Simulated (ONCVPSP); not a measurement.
# An ONCV potential for selenium, from input to tests

Aim: build the potential from the settings below, then test how well it stands in for the atom: other configurations, scattering, ghost states and the plane-wave cutoff that it needs.

Method: ONCVPSP 4.0.1.1 (patched build), PBE, scalar-relativistic.

## (1) The atom and the settings

The settings as typed:

| Property | Result |
| --- | --- |
| element | selenium (Se, Z = 34) |
| type | optimised norm-conserving Vanderbilt (ONCV) |
| frozen core | [Ne] |
| valence charge | 24 |
| reference configuration | 3s2 3p6 3d10 4s2 4p4 |
| partial waves | 3s+4s: rc 0.80 bohr, ncon 4, nbas 7, qcut 12.2 1/bohr, 2 projectors; 3p+4p: rc 1.00 bohr, ncon 5, nbas 9, qcut 14.1 1/bohr, 2 projectors; 3d: rc 0.55 bohr, ncon 4, nbas 8, qcut 15.8 1/bohr, 2 projectors, debl 2.7 Ha; f scattering state at 0.23 Ha: rc 1.00 bohr, ncon 4, nbas 7, qcut 12.8 1/bohr, 2 projectors, debl 1.7 Ha |
| local potential | polynomial inside 0.45 bohr (lpopt 5, dvloc0 6 Ha) |
| core correction | Teter function, fcfact 2.25, rcfact 1.8 |

The outer shells as boxes (Hund's rule for the drawing; the calculation is spin-unpolarised):

```
[Ne] core
3s [↑↓]
3p [↑↓][↑↓][↑↓]
3d [↑↓][↑↓][↑↓][↑↓][↑↓]
4s [↑↓]
4p [↑↓][↑ ][↑ ]
```

An earlier all-electron run gives the scale for the radii.

All-electron outer shells of the reference configuration (PBE, scalar-relativistic, ld1.x):

```json
{"shell": "2s", "level (eV)": "-1607.20", "outermost node (bohr)": "0.06", "outermost maximum (bohr)": "0.17"}
{"shell": "2p", "level (eV)": "-1413.61", "outermost node (bohr)": "–", "outermost maximum (bohr)": "0.13"}
{"shell": "3s", "level (eV)": "-213.51", "outermost node (bohr)": "0.24", "outermost maximum (bohr)": "0.50"}
{"shell": "3p", "level (eV)": "-152.98", "outermost node (bohr)": "0.21", "outermost maximum (bohr)": "0.50"}
{"shell": "3d", "level (eV)": "-53.12", "outermost node (bohr)": "–", "outermost maximum (bohr)": "0.45"}
{"shell": "4s", "level (eV)": "-17.29", "outermost node (bohr)": "0.70", "outermost maximum (bohr)": "1.51"}
{"shell": "4p", "level (eV)": "-6.51", "outermost node (bohr)": "0.74", "outermost maximum (bohr)": "1.82"}
```

## (2) The generation run

Contents of Se.dat:

```
# ATOM AND REFERENCE CONFIGURATION
# atsym  z   nc   nv     iexc    psfile
  Se 34.00    3    5        4      upf
#
#   n    l    f
    1    0    2.00
    2    0    2.00
    2    1    6.00
    3    0    2.00
    3    1    6.00
    3    2   10.00
    4    0    2.00
    4    1    4.00
#
# PSEUDOPOTENTIAL AND OPTIMIZATION
# lmax
    3
#
#   l,   rc,      ep,       ncon, nbas, qcut
    0    0.80    0.00    4    7   12.20
    1    1.00    0.00    5    9   14.10
    2    0.55    0.00    4    8   15.80
    3    1.00    0.23    4    7   12.80
#
# LOCAL POTENTIAL
# lloc, lpopt,  rc(5),   dvloc0
    4    5    0.45    6.00
#
# VANDERBILT-KLEINMAN-BYLANDER PROJECTORs
# l, nproj, debl
    0    2    3.90
    1    2    3.30
    2    2    2.70
    3    2    1.70
#
# MODEL CORE CHARGE
# icmod, fcfact, rcfact
    3    2.25    1.80
#
# LOG DERIVATIVE ANALYSIS
# epsh1, epsh2, depsh
   -9.00    5.00    0.04
#
# OUTPUT GRID
# rlmax, drl
    6.00    0.01
#
# TEST CONFIGURATIONS
# ncnf
    4
# nvcnf
#   n    l    f
    5
    3    0    2.00
    3    1    6.00
    3    2   10.00
    4    0    2.00
    4    1    3.00
#
    5
    3    0    2.00
    3    1    6.00
    3    2   10.00
    4    0    2.00
    4    1    2.00
#
    5
    3    0    2.00
    3    1    6.00
    3    2   10.00
    4    0    2.00
    4    1    1.00
#
    5
    3    0    1.00
    3    1    6.00
    3    2   10.00
    4    0    2.00
    4    1    4.00
#
```

On the command line:

```
$ oncvpsp.x < Se.dat > Se.out
```

What the program wrote to Se.out (without the consistency checks and plot data):

```text
ONCVPSP  (Optimized Norm-Conservinng Vanderbilt PSeudopotential)
scalar-relativistic version 4.0.1.1, modified

#   n    l    f        energy (Ha)
    1    0    2.00    -4.5955541E+02
    2    0    2.00    -5.9063462E+01
    2    1    6.00    -5.1949331E+01
    3    0    2.00    -7.8464607E+00
    3    1    6.00    -5.6219110E+00
    3    2   10.00    -1.9523039E+00
    4    0    2.00    -6.3530042E-01
    4    1    4.00    -2.3929200E-01

Reference configufation results
  iterations    24
  all-electron total energy (Ha)   -2.42996348D+03

Begin loop to  construct optimized pseudo wave functions
and semi-local pseudopoentials for all angular momenta

Calculating optimized projector #   1

 for l=   0

    Fraction of norm inside rc  0.860610
    Optimizing pswf for qcut=  12.19 a_B^-1,  ecut=  74.24 Ha
    Residual kinetic energy error=  9.79D-04 Ha

    Energy error per electron        Cutoff
         Ha          eV             Ha
         0.01000     0.27211       58.32
         0.00100     0.02721       74.86
         0.00010     0.00272      184.53
         0.00001     0.00027      265.55

Calculating optimized projector #   2

 for l=   0

    Fraction of norm inside rc  0.045474
    Optimizing pswf for qcut=  12.19 a_B^-1,  ecut=  74.24 Ha
    Residual kinetic energy error=  4.10D-04 Ha

    Energy error per electron        Cutoff
         Ha          eV             Ha
         0.01000     0.27211       49.15
         0.00100     0.02721       67.64
         0.00010     0.00272      115.43
         0.00001     0.00027      218.59

Calculating optimized projector #   1

 for l=   1

    Fraction of norm inside rc  0.943632
    Optimizing pswf for qcut=  14.08 a_B^-1,  ecut=  99.15 Ha
    Residual kinetic energy error=  8.04D-07 Ha

    Energy error per electron        Cutoff
         Ha          eV             Ha
         0.01000     0.27211       56.84
         0.00100     0.02721       70.41
         0.00010     0.00272       81.58
         0.00001     0.00027       90.58

Calculating optimized projector #   2

 for l=   1

    Fraction of norm inside rc  0.040086
    Optimizing pswf for qcut=  14.08 a_B^-1,  ecut=  99.15 Ha
    Residual kinetic energy error=  1.37D-07 Ha

    Energy error per electron        Cutoff
         Ha          eV             Ha
         0.01000     0.27211       42.03
         0.00100     0.02721       57.91
         0.00010     0.00272       71.75
         0.00001     0.00027       83.01

   Wellstate for l =  2  n =  4
     eigenvalue =   0.7477
     asymptotic potential =   1.2477
     half-point radius =  2.7845

Calculating optimized projector #   1

 for l=   2

    Fraction of norm inside rc  0.478087
    Optimizing pswf for qcut=  15.76 a_B^-1,  ecut= 124.22 Ha
    Residual kinetic energy error=  1.65D-01 Ha

    Energy error per electron        Cutoff
         Ha          eV             Ha
         0.01000     0.27211      663.09
         0.00100     0.02721      793.16
         0.00010     0.00272     1047.00

Calculating optimized projector #   2

 for l=   2

    Fraction of norm inside rc  0.036294
    Optimizing pswf for qcut=  15.76 a_B^-1,  ecut= 124.22 Ha
    Residual kinetic energy error=  1.69D-02 Ha

    Energy error per electron        Cutoff
         Ha          eV             Ha
         0.01000     0.27211      134.42
         0.00100     0.02721      431.01
         0.00010     0.00272      991.11
         0.00001     0.00027     1252.86

   Wellstate for l =  3  n =  4
     eigenvalue =   0.2300
     asymptotic potential =   0.7300
     half-point radius = 13.2383

   Wellstate for l =  3  n =  5
     eigenvalue =   1.9300
     asymptotic potential =   2.4300
     half-point radius =  4.0268

Calculating optimized projector #   1

 for l=   3

    Fraction of norm inside rc  0.000013
    Optimizing pswf for qcut=  12.79 a_B^-1,  ecut=  81.80 Ha
    Residual kinetic energy error=  2.17D-09 Ha

    Energy error per electron        Cutoff
         Ha          eV             Ha
         0.01000     0.27211        0.53
         0.00100     0.02721        1.37
         0.00010     0.00272        4.46
         0.00001     0.00027       15.11

Calculating optimized projector #   2

 for l=   3

    Fraction of norm inside rc  0.012820
    Optimizing pswf for qcut=  12.79 a_B^-1,  ecut=  81.80 Ha
    Residual kinetic energy error=  4.05D-06 Ha

    Energy error per electron        Cutoff
         Ha          eV             Ha
         0.01000     0.27211       18.50
         0.00100     0.02721       40.29
         0.00010     0.00272       60.94
         0.00001     0.00027       76.50

Construct Vanderbilt / Kleinmman-Bylander projectors

B matrix Hermiticity error, ll=   0
   1   2    1.7673E-03

  Orthonormal projector coefficients  4.7947E+01  7.1207E+00

B matrix Hermiticity error, ll=   1
   1   2    8.8904E-04

  Orthonormal projector coefficients  2.2776E+01  2.8420E+00

B matrix Hermiticity error, ll=   2
   1   2    4.8049E-04

  Orthonormal projector coefficients -3.7801E+02 -1.9185E+01

B matrix Hermiticity error, ll=   3
   1   2    2.1070E-07

  Orthonormal projector coefficients -2.1016E+01 -8.8065E+00

Model core correction analysis
  based on d2Exc/dn_idn_j

d2excae - all-electron derivatives

   -4.942159D-02   -4.654693D-02   -3.856143D-02   -3.450294D-03
   -1.832081D-03
   -4.654705D-02   -4.557935D-02   -3.822655D-02   -3.881524D-03
   -2.072153D-03
   -3.856172D-02   -3.822672D-02   -3.850248D-02   -5.797026D-03
   -3.022863D-03
   -3.450189D-03   -3.881382D-03   -5.796781D-03   -3.067197D-02
   -2.425275D-02
   -1.832076D-03   -2.072136D-03   -3.022811D-03   -2.425274D-02
   -2.415246D-02

d2excps - pseudofunction derivatives with no core correction

   -5.008238D-02   -4.731267D-02   -4.314707D-02   -3.678603D-03
   -1.970375D-03
   -4.731264D-02   -4.604634D-02   -4.268967D-02   -3.979433D-03
   -2.124727D-03
   -4.314739D-02   -4.268974D-02   -4.201253D-02   -6.190996D-03
   -3.286777D-03
   -3.678093D-03   -3.979287D-03   -6.190758D-03   -3.070185D-02
   -2.426429D-02
   -1.970360D-03   -2.124709D-03   -3.286731D-03   -2.426428D-02
   -2.415560D-02

rms 2nd derivative error    1.966316E-03

rmatch, rhocmatch    0.2729  200.1046

Teter function model core charge with specified parameters

d2excps - pseudofunction derivatives with core correction

   -4.408362D-02   -4.309361D-02   -3.906285D-02   -3.017892D-03
   -1.671892D-03
   -4.309363D-02   -4.256445D-02   -3.895367D-02   -3.526922D-03
   -1.884423D-03
   -3.906297D-02   -3.895376D-02   -3.764696D-02   -5.761370D-03
   -3.032920D-03
   -3.017765D-03   -3.526766D-03   -5.761121D-03   -3.062879D-02
   -2.423216D-02
   -1.671874D-03   -1.884399D-03   -3.032867D-03   -2.423215D-02
   -2.413898D-02

rms 2nd derivative error    1.605987E-03

Pseudoatom total energy -373.145921

Diagnostic tests using Vanderbilt-Kleinman-Bylander pseudopotentials
  1 or more projectors used as specified by nproj input data

   l    rcore       rmatch      e in        delta e   norm test  slope test

   0   0.8009584   0.8252772  -7.8464607  -0.0000382   1.0003477   1.0003676
   0   0.8009584   0.8252772  -0.6353004   0.0000550   1.0001713   1.0001509

   1   1.0053869   1.0359126  -5.6219110   0.0000393   1.0003036   1.0003118
   1   1.0053869   1.0359126  -0.2392920   0.0000291   1.0001240   1.0000926

   2   0.5527581   0.5695411  -1.9523039   0.0001331   1.0003204   1.0002560
   2   0.5527581   0.5695411   0.7476961  -0.0000202   1.0007530   1.0007530

   3   1.0053869   1.0359126   0.2300000   0.0001129   1.0001189   1.0001189
   3   1.0053869   1.0359126   1.9300000   0.0001486   1.0001803   1.0001803

 Testing for bound ghosts
   n   l    E NL Schr. Eq   E Basis Diag.   E Cutoff

   1   0       -7.846499       -7.846452    294.87
   2   0       -0.635245       -0.198798    294.87

   2   1       -5.621872       -5.621862    392.62
   3   1       -0.239263        0.013581    392.62

   3   2       -1.952171       -1.873073   1124.91

 Testing for highly-localized positive-energy ghosts
       l    <radius>/rc     E Basis Diag.   E Cutoff

       0        0.652356       25.054559    294.87  WARNING - GHOST(+)

       2        0.822547      272.811068   1124.91  WARNING - GHOST(+)

       2        0.466800      472.506315   1124.91  WARNING - GHOST(+)

Test configuration 0

   n   l     f        eae           eps        diff
   1   0  2.0000 -459.55540933
   2   0  2.0000  -59.06346228
   2   1  6.0000  -51.94933099
   3   0  2.0000   -7.84646070   -7.84649894   -3.82D-05
   3   1  6.0000   -5.62191104   -5.62187170    3.93D-05
   3   2 10.0000   -1.95230395   -1.95217081    1.33D-04
   4   0  2.0000   -0.63530042   -0.63524542    5.50D-05
   4   1  4.0000   -0.23929200   -0.23926294    2.91D-05

    Total energies and differences
      AE_ref= -2.42996348D+03  AE_tst= -2.42996348D+03  dif=  0.00D+00
      PS_ref= -3.73145921D+02  PS_tst= -3.73145921D+02  dif=  1.02D-12
      PSP excitation error= -1.02D-12

Test configuration 1

   n   l     f        eae           eps        diff
   1   0  2.0000 -459.94626711
   2   0  2.0000  -59.45124352
   2   1  6.0000  -52.33751397
   3   0  2.0000   -8.23244357   -8.23244536   -1.79D-06
   3   1  6.0000   -6.00783338   -6.00771499    1.18D-04
   3   2 10.0000   -2.33760164   -2.33747544    1.26D-04
   4   0  2.0000   -0.98705246   -0.98698263    6.98D-05
   4   1  3.0000   -0.56618812   -0.56614139    4.67D-05

    Total energies and differences
      AE_ref= -2.42996348D+03  AE_tst= -2.42956493D+03  dif=  3.99D-01
      PS_ref= -3.73145921D+02  PS_tst= -3.72747347D+02  dif=  3.99D-01
      PSP excitation error= -2.47D-05

Test configuration 2

   n   l     f        eae           eps        diff
   1   0  2.0000 -460.40626776
   2   0  2.0000  -59.90500246
   2   1  6.0000  -52.79205652
   3   0  2.0000   -8.68249154   -8.68245637    3.52D-05
   3   1  6.0000   -6.45771085   -6.45746121    2.50D-04
   3   2 10.0000   -2.78616712   -2.78607904    8.81D-05
   4   0  2.0000   -1.38307407   -1.38298885    8.52D-05
   4   1  2.0000   -0.93578866   -0.93571870    7.00D-05

    Total energies and differences
      AE_ref= -2.42996348D+03  AE_tst= -2.42881713D+03  dif=  1.15D+00
      PS_ref= -3.73145921D+02  PS_tst= -3.71999493D+02  dif=  1.15D+00
      PSP excitation error= -8.51D-05

Test configuration 3

   n   l     f        eae           eps        diff
   1   0  2.0000 -460.92534538
   2   0  2.0000  -60.41417354
   2   1  6.0000  -53.30244946
   3   0  2.0000   -9.18567668   -9.18560371    7.30D-05
   3   1  6.0000   -6.96057891   -6.96013565    4.43D-04
   3   2 10.0000   -3.28692252   -3.28690583    1.67D-05
   4   0  2.0000   -1.81255605   -1.81245164    1.04D-04
   4   1  1.0000   -1.33821102   -1.33810633    1.05D-04

    Total energies and differences
      AE_ref= -2.42996348D+03  AE_tst= -2.42768273D+03  dif=  2.28D+00
      PS_ref= -3.73145921D+02  PS_tst= -3.70865000D+02  dif=  2.28D+00
      PSP excitation error= -1.75D-04

Test configuration 4

   n   l     f        eae           eps        diff
   1   0  2.0000 -460.67980936
   2   0  2.0000  -60.06636068
   2   1  6.0000  -52.96255414
   3   0  1.0000   -8.72078544   -8.72496186   -4.18D-03
   3   1  6.0000   -6.48795947   -6.48875459   -7.95D-04
   3   2 10.0000   -2.79853873   -2.80217005   -3.63D-03
   4   0  2.0000   -1.09061020   -1.09078637   -1.76D-04
   4   1  4.0000   -0.63515303   -0.63509865    5.44D-05

    Total energies and differences
      AE_ref= -2.42996348D+03  AE_tst= -2.42169117D+03  dif=  8.27D+00
      PS_ref= -3.73145921D+02  PS_tst= -3.64869277D+02  dif=  8.28D+00
      PSP excitation error= -4.34D-03
```

It took 8.1 s on 1 thread of Neoverse-N1, shared host.

Partial waves on a coarse radial grid (AE all-electron, PS pseudo):

| r (bohr) | 3p AE | 3p PS |
| --- | --- | --- |
| 0.050 | -0.4768 | 0.0393 |
| 0.100 | -0.7563 | 0.1519 |
| 0.150 | -0.5713 | 0.3231 |
| 0.200 | -0.1399 | 0.5316 |
| 0.250 | 0.3402 | 0.7528 |
| 0.300 | 0.7576 | 0.9626 |
| 0.350 | 1.0707 | 1.1413 |
| 0.400 | 1.2732 | 1.2744 |
| 0.450 | 1.3807 | 1.3561 |
| 0.500 | 1.4118 | 1.3857 |
| 0.550 | 1.3879 | 1.3696 |
| 0.600 | 1.3264 | 1.3168 |
| 0.650 | 1.2411 | 1.2374 |
| 0.700 | 1.1428 | 1.1421 |
| 0.750 | 1.0391 | 1.0393 |
| 0.800 | 0.9354 | 0.9355 |
| 0.850 | 0.8352 | 0.8351 |
| 0.900 | 0.7407 | 0.7405 |
| 0.950 | 0.6532 | 0.6530 |
| 1.000 | 0.5734 | 0.5732 |
| 1.050 | 0.5013 | 0.5011 |
| 1.100 | 0.4368 | 0.4366 |
| 1.150 | 0.3795 | 0.3794 |
| 1.200 | 0.3289 | 0.3288 |
| 1.250 | 0.2845 | 0.2844 |
| 1.300 | 0.2455 | 0.2454 |

Densities times 4π (e/bohr³); a dash where the program caps the true core:

```
r (bohr)  pseudo valence  true core  model core
   0.050            23.8          –       435.7
   0.150           77.86          –       334.3
   0.250           180.1      319.2       194.2
   0.350           222.3      39.21       82.49
   0.450           159.1       4.37       23.97
   0.550           99.35     0.4723       4.116
   0.650           58.12    0.05021      0.2611
   0.750           32.12   0.005369    0.001246
   0.850           17.67  0.0005752    0.007806
   0.950           10.12  6.236e-05    0.000349
   1.050            6.22  6.782e-06   0.0003786
   1.150           4.179  7.537e-07   0.0001676
   1.250           3.059      1e-07   7.766e-06
```

## (3) The configuration tests of the same run

Energies count from the reference configuration 3s2 3p6 3d10 4s2 4p4; the error is all-electron less pseudo.

| valence configuration | charge | ΔE all-electron (eV) | error AE − PS (meV) |
| --- | --- | --- | --- |
| 3s2 3p6 3d10 4s2 4p3 | +1 | 10.845 | -0.7 |
| 3s2 3p6 3d10 4s2 4p2 | +2 | 31.194 | -2.3 |
| 3s2 3p6 3d10 4s2 4p1 | +3 | 62.062 | -4.8 |
| 3s1 3p6 3d10 4s2 4p4 | +1 | 225.101 | -118 |

## (4) Logarithmic derivatives

Taken from the files of the generation run. The phase is arctan(r·R′/R) of the radial function R, unwrapped, with energies in Ha. A pole is an energy at which the radial function vanishes at the test radius. The pseudo phase is shifted by a multiple of π to meet the all-electron one at the reference energy. Levels narrower than the energy grid can be missing from the poles. The last column is the largest difference on the grid between −0.5 and +0.5 Ha.

| channel | radius (bohr) | reference (Ha) | poles AE | poles PS | window around the reference with phases within 0.05 rad (Ha) | largest difference near zero (rad) |
| --- | --- | --- | --- | --- | --- | --- |
| s | 0.81 | -0.64 | -4.47 | -4.47 | the whole range | 0.000 |
| p | 1.02 | -0.24 | -4.64 | -4.64 | the whole range | 0.000 |
| d | 0.56 | -1.95 | none | none | the whole range | 0.000 |
| f | 1.02 | 0.23 | none | none | the whole range | 0.000 |

Phases (rad) along the scan:

```
E (Ha)   s AE   s PS    d AE    d PS
 -8.96  2.132  2.132   0.396   0.396
 -8.24  1.953  1.953   0.273   0.273
 -7.52  1.830  1.830   0.133   0.133
 -6.80  1.742  1.742  -0.021  -0.021
 -6.08  1.676  1.676  -0.184  -0.184
 -5.36  1.623  1.623  -0.347  -0.347
 -4.64  1.580  1.580  -0.504  -0.504
 -3.92  1.542  1.542  -0.647  -0.647
 -3.20  1.509  1.509  -0.774  -0.774
 -2.48  1.479  1.479  -0.885  -0.885
 -1.76  1.450  1.450  -0.980  -0.980
 -1.04  1.422  1.422  -1.061  -1.061
 -0.32  1.393  1.393  -1.130  -1.130
  0.40  1.364  1.364  -1.190  -1.190
  1.12  1.334  1.334  -1.242  -1.242
  1.84  1.300  1.300  -1.288  -1.288
  2.56  1.264  1.264  -1.329  -1.329
  3.28  1.222  1.222  -1.365  -1.365
  4.00  1.173  1.173  -1.397  -1.397
  4.72  1.115  1.114  -1.426  -1.426
```

## (5) Plane-wave cutoff and ghosts

From the same output: the cutoffs (Ha) at which the residual kinetic energy of the hardest occupied pseudo-wave falls to 1 and 0.1 mHa per electron are 793 Ha and 1047 Ha.

The program's own ghost test: no bound ghost flagged; GHOST(+) flagged for s at 681.8 eV, d at 7423.6 eV, d at 12857.6 eV.

Cutoff (Ha) at which the first wave of each channel reaches a given error (Ha per electron):

```
  error      s     p       d    f
1.0e-02   58.3  56.8   663.1  0.5
3.2e-03   66.0  63.9   740.8  0.8
1.0e-03   74.9  70.4   793.2  1.4
3.2e-04  149.9  76.3   852.9  2.5
1.0e-04  184.5  81.6  1047.0  4.5
3.2e-05  204.1  86.3  1298.4  8.3
```

## (6) Outcome

| quantity | value |
| --- | --- |
| cutoffs for 1 and 0.1 mHa per electron, occupied waves | 793 Ha and 1047 Ha |
| bound ghosts | none found |
| GHOST(+) flags | s at 682 eV, d at 7424 eV, d at 12858 eV |
| largest test error (AE − PS) | -118 meV, for 3s1 3p6 3d10 4s2 4p4 |
| largest phase difference near zero energy, channels read | 0.000 rad |
| rms error of d²Exc/dn², without and with the model core | 1.97 and 1.61 mHa |

By total energies transferability is fair for so large an energy: the largest error is 118 meV on 225.1 eV, for 3s1 3p6 3d10 4s2 4p4. That test lies far up in energy; among those under 40 eV, nearer to bonding, the largest error is 2.3 meV. By its cutoff, 793 Ha for the looser tolerance, it is very hard. At the looser tolerance the 3d wave is the slowest; 3s needs 75 Ha. No bound ghost shows below the valence levels. Near zero energy the phases of the channels with partial waves agree within 0.001 rad. The program also flags highly localised states, GHOST(+) (s, d).
